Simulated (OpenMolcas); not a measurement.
**triplet Si2NH6F at 6 levels**

We compute a comparison of 6 runs (UHF/cc-pVDZ, UB3LYP/6-31G*, U-revPBE/cc-pVDZ, UBLYP/cc-pVDZ, UM06-2X/cc-pVDZ, UPBE0/cc-pVDZ) of triplet Si2NH6F. 

The results are computed with OpenMolcas 26.06.

## (1) The system as given

The species is Si2NH6F (10 atoms), meant as a triplet with charge 0. As SMILES of the parent species, `F[SiH2]N[SiH3]`. The coordinates come from a PBE0-D4/def2-TZVP relaxation. This is one conformer, not always the lowest. That shape belongs to the parent species and isn't relaxed for this state.

Bond lengths: F1–Si2 1.602 Å, Si2–N3 1.706 Å, N3–Si4 1.733 Å, Si2–H5 1.480 Å, Si2–H6 1.478 Å, N3–H7 1.011 Å, Si4–H8 1.487 Å, Si4–H9 1.487 Å, Si4–H10 1.483 Å. Some angles: F1–Si2–N3 112.6°, Si2–N3–Si4 128.2°, F1–Si2–H5 106.0°, F1–Si2–H6 106.5°, N3–Si2–H5 109.3°, N3–Si2–H6 108.9°, Si2–N3–H7 115.6°, Si4–N3–H7 115.9°, N3–Si4–H8 110.9°, N3–Si4–H9 112.0°.

## (2) A single-point energy at UHF/cc-pVDZ (run 1)

job.inp reads:

```
* FH6NSi2 Hartree-Fock

&GATEWAY
  BasLib=$CurrDir
  Coord
  10
  angstrom
  F       -1.561500       0.994300      -1.776700
  Si      -0.375000       1.301800      -0.745900
  N        0.514800      -0.094800      -0.335900
  Si       0.194800      -1.236100       0.928700
  H        0.517200       2.267200      -1.426700
  H       -1.010100       1.839400       0.475900
  H        1.264300      -0.336200      -0.970000
  H        1.391500      -1.422100       1.791600
  H       -0.186300      -2.569800       0.392000
  H       -0.924400      -0.683300       1.730300
  Basis=cc-pVDZ
  Group=NoSym

&SEWARD

&SCF
  UHF
  Spin=3
  Thresholds=1e-10 1e-07 1e-07 1e-05
  PrOrbitals=1 1
```

The basis set cc-pVDZ is read from a file made from the Basis Set Exchange's data (not shown).

Run with:

```
export MOLCAS_MEM=1860
pymolcas job.inp > job.log
```

The program printed:

```text
--- Start Module: gateway ---
[...]
--- Stop Module: gateway /rc=_RC_ALL_IS_WELL_ ---
--- Start Module: seward ---
[...]
      Basis functions           94
--- Stop Module: seward /rc=_RC_ALL_IS_WELL_ ---
[...]
--- Start Module: scf ---
[...]
       Convergence after  26 Iterations
[...]
::    Total SCF energy                               -735.1049013958
[...]
      Total spin, S                                     1.0032753409
[...]
      Total electronic charge=   50.000000
      Total            charge=   -0.000000
[...]
      Dipole Moment (debye):
      Origin of the operator (angstrom)=   -0.2783    0.1946   -0.3298
                   X=  4.9051E-01               Y=  1.4813E+00               Z=  9.6631E-01           Total=  1.8354E+00
      Quadrupole Moment (debye*angstrom):
[...]
--- Stop Module: scf /rc=_RC_ALL_IS_WELL_ ---
[...]
```

Run time: 28 s. Hardware: 1 thread of AMD EPYC 7R43 (Zen 3), shared host; peak memory 0.52 GiB.

## (3) The energy at UB3LYP/6-31G(d) (Cartesian functions) (run 2)

geom.xyz reads:

```xyz
10

F     -1.561500     0.994300    -1.776700
Si    -0.375000     1.301800    -0.745900
N      0.514800    -0.094800    -0.335900
Si     0.194800    -1.236100     0.928700
H      0.517200     2.267200    -1.426700
H     -1.010100     1.839400     0.475900
H      1.264300    -0.336200    -0.970000
H      1.391500    -1.422100     1.791600
H     -0.186300    -2.569800     0.392000
H     -0.924400    -0.683300     1.730300
```

job.inp reads:

```
&gateway
  baslib
  $CurrDir
  coord
  geom.xyz
  basis
  6-31Gs
  group
  NoSym

&seward
  gridinput
  Grid=UltraFine
  End of Grid

&scf
  uhf
  spin
  3
  ksdft
  B3LYP
  thresholds
  1e-10 1e-07 1e-07 1e-05
  prorbitals
  1 2
```

The basis set 6-31G* is read from a file made from the Basis Set Exchange's data (not shown).

Run with:

```
export MOLCAS_MEM=1860
pymolcas job.inp > job.log
```

The program printed:

```text
--- Start Module: gateway ---
[...]
--- Stop Module: gateway /rc=_RC_ALL_IS_WELL_ ---
--- Start Module: seward ---
[...]
      Basis functions           80
--- Stop Module: seward /rc=_RC_ALL_IS_WELL_ ---
[...]
--- Start Module: scf ---
[...]
       Convergence after  24 Iterations
[...]
::    Total KS-DFT energy                            -737.0519797539
[...]
      Total spin, S                                     1.0017966671
[...]
      Total electronic charge=   50.000000
      Total            charge=   -0.000000
[...]
      Dipole Moment (debye):
      Origin of the operator (angstrom)=   -0.2783    0.1946   -0.3298
                   X=  1.3757E+00               Y=  1.0013E+00               Z= -2.9393E-01           Total=  1.7267E+00
      Quadrupole Moment (debye*angstrom):
[...]
--- Stop Module: scf /rc=_RC_ALL_IS_WELL_ ---
[...]
```

It took 57 s on 1 thread of AMD EPYC 7R43 (Zen 3), shared host; peak memory 0.45 GiB.

Runs 3 to 4 aren't shown in full; the table further down has their settings and results.

## (4) The energy at UM06-2X/cc-pVDZ (run 5)

coord.xyz reads:

```xyz
10

F     -1.561500     0.994300    -1.776700
Si    -0.375000     1.301800    -0.745900
N      0.514800    -0.094800    -0.335900
Si     0.194800    -1.236100     0.928700
H      0.517200     2.267200    -1.426700
H     -1.010100     1.839400     0.475900
H      1.264300    -0.336200    -0.970000
H      1.391500    -1.422100     1.791600
H     -0.186300    -2.569800     0.392000
H     -0.924400    -0.683300     1.730300
```

mol.inp reads:

```
* FH6NSi2 Kohn-Sham DFT
&gateway
baslib=$CurrDir
coord=coord.xyz
basis=cc-pVDZ
group=NoSym
&seward
gridinput
Grid=UltraFine
End of Grid
&scf
uhf
spin=3
ksdft=M062X
thresholds=1e-10 1e-07 1e-07 1e-05
prorbitals=1 1
```

The basis set cc-pVDZ is read from a file made from the Basis Set Exchange's data (not shown).

Run with:

```
export MOLCAS_MEM=1860
pymolcas mol.inp > mol.log
```

The program printed:

```text
--- Start Module: gateway ---
[...]
--- Stop Module: gateway /rc=_RC_ALL_IS_WELL_ ---
--- Start Module: seward ---
[...]
      Basis functions           94
--- Stop Module: seward /rc=_RC_ALL_IS_WELL_ ---
[...]
--- Start Module: scf ---
[...]
       Convergence after  26 Iterations
[...]
::    Total KS-DFT energy                            -736.9177141128
[...]
      Total spin, S                                     1.0018449178
[...]
      Total electronic charge=   50.000000
      Total            charge=   -0.000000
[...]
      Dipole Moment (debye):
      Origin of the operator (angstrom)=   -0.2783    0.1946   -0.3298
                   X=  9.5838E-01               Y=  1.0140E+00               Z=  4.1691E-01           Total=  1.4562E+00
      Quadrupole Moment (debye*angstrom):
[...]
--- Stop Module: scf /rc=_RC_ALL_IS_WELL_ ---
[...]
```

Wall time 2.1 min (1 thread of AMD EPYC 7R43 (Zen 3), shared host); peak memory 0.51 GiB.

## (5) A single-point energy at UPBE0/cc-pVDZ (run 6)

test.input reads:

```
* FH6NSi2 Kohn-Sham DFT
>>> EXPORT MOLCAS_PRINT=2

&GATEWAY
 BasLib=$CurrDir
 Coord
 10
 angstrom
 F       -1.561500       0.994300      -1.776700
 Si      -0.375000       1.301800      -0.745900
 N        0.514800      -0.094800      -0.335900
 Si       0.194800      -1.236100       0.928700
 H        0.517200       2.267200      -1.426700
 H       -1.010100       1.839400       0.475900
 H        1.264300      -0.336200      -0.970000
 H        1.391500      -1.422100       1.791600
 H       -0.186300      -2.569800       0.392000
 H       -0.924400      -0.683300       1.730300
 Basis=cc-pVDZ
 Group=NoSym

&SEWARD
 GridInput
 Grid=UltraFine
 End of Grid

&SCF
 UHF
 Spin=3
 KSDFT=PBE0
 Thresholds=1e-10 1e-07 1e-07 1e-05
 PrOrbitals=1 2
```

The basis set cc-pVDZ is read from a file made from the Basis Set Exchange's data (not shown).

Run with:

```
export MOLCAS_MEM=1860
pymolcas test.input > test.log
```

The program printed:

```text
--- Start Module: gateway ---
[...]
--- Stop Module: gateway /rc=_RC_ALL_IS_WELL_ ---
--- Start Module: seward ---
[...]
      Basis functions           94
--- Stop Module: seward /rc=_RC_ALL_IS_WELL_ ---
[...]
--- Start Module: scf ---
[...]
       Convergence after  25 Iterations
[...]
::    Total KS-DFT energy                            -736.6273772784
[...]
      Total spin, S                                     1.0022111103
[...]
      Total electronic charge=   50.000000
      Total            charge=   -0.000000
[...]
      Dipole Moment (debye):
      Origin of the operator (angstrom)=   -0.2783    0.1946   -0.3298
                   X=  1.2903E+00               Y=  8.4483E-01               Z=  6.0508E-02           Total=  1.5435E+00
      Quadrupole Moment (debye*angstrom):
[...]
--- Stop Module: scf /rc=_RC_ALL_IS_WELL_ ---
[...]
```

Wall time 83 s (1 thread of AMD EPYC 7R43 (Zen 3), shared host); peak memory 0.52 GiB.

## (6) All runs side by side

```csv
run,level,Cartesian functions,integration grid,energy (Eh),dipole moment (D),HOMO energy (eV),⟨S²⟩,wall time
1,UHF/cc-pVDZ,no,–,-735.104901,1.84,-2.99,2.010,28 s
2,UB3LYP/6-31G* (Cartesian functions),yes,UltraFine,-737.051980,1.73,-1.67,2.005,57 s
3,U-revPBE/cc-pVDZ,no,UltraFine,-736.862217,1.34,-1.19,2.004,2.2 min
4,UBLYP/cc-pVDZ,no,UltraFine,-736.989891,1.26,-0.98,2.004,2.2 min
5,UM06-2X/cc-pVDZ,no,UltraFine,-736.917714,1.46,-2.60,2.006,2.1 min
6,UPBE0/cc-pVDZ,no,UltraFine,-736.627377,1.54,-1.88,2.007,83 s
```

## (7) Results

```
                                 quantity          value
                      run 6: total energy  -736.62738 Eh
                     run 6: dipole moment         1.54 D
run 6: HOMO energy (highest over α and β)       -1.88 eV
                              run 6: ⟨S²⟩          2.007
```

**Reading.** The dipole moment (its size) runs from 1.26 D (UBLYP/cc-pVDZ) to 1.84 D (UHF/cc-pVDZ). Totals of different functionals can't be ranked against each other. All runs together took 9.3 min, the longest 2.2 min.
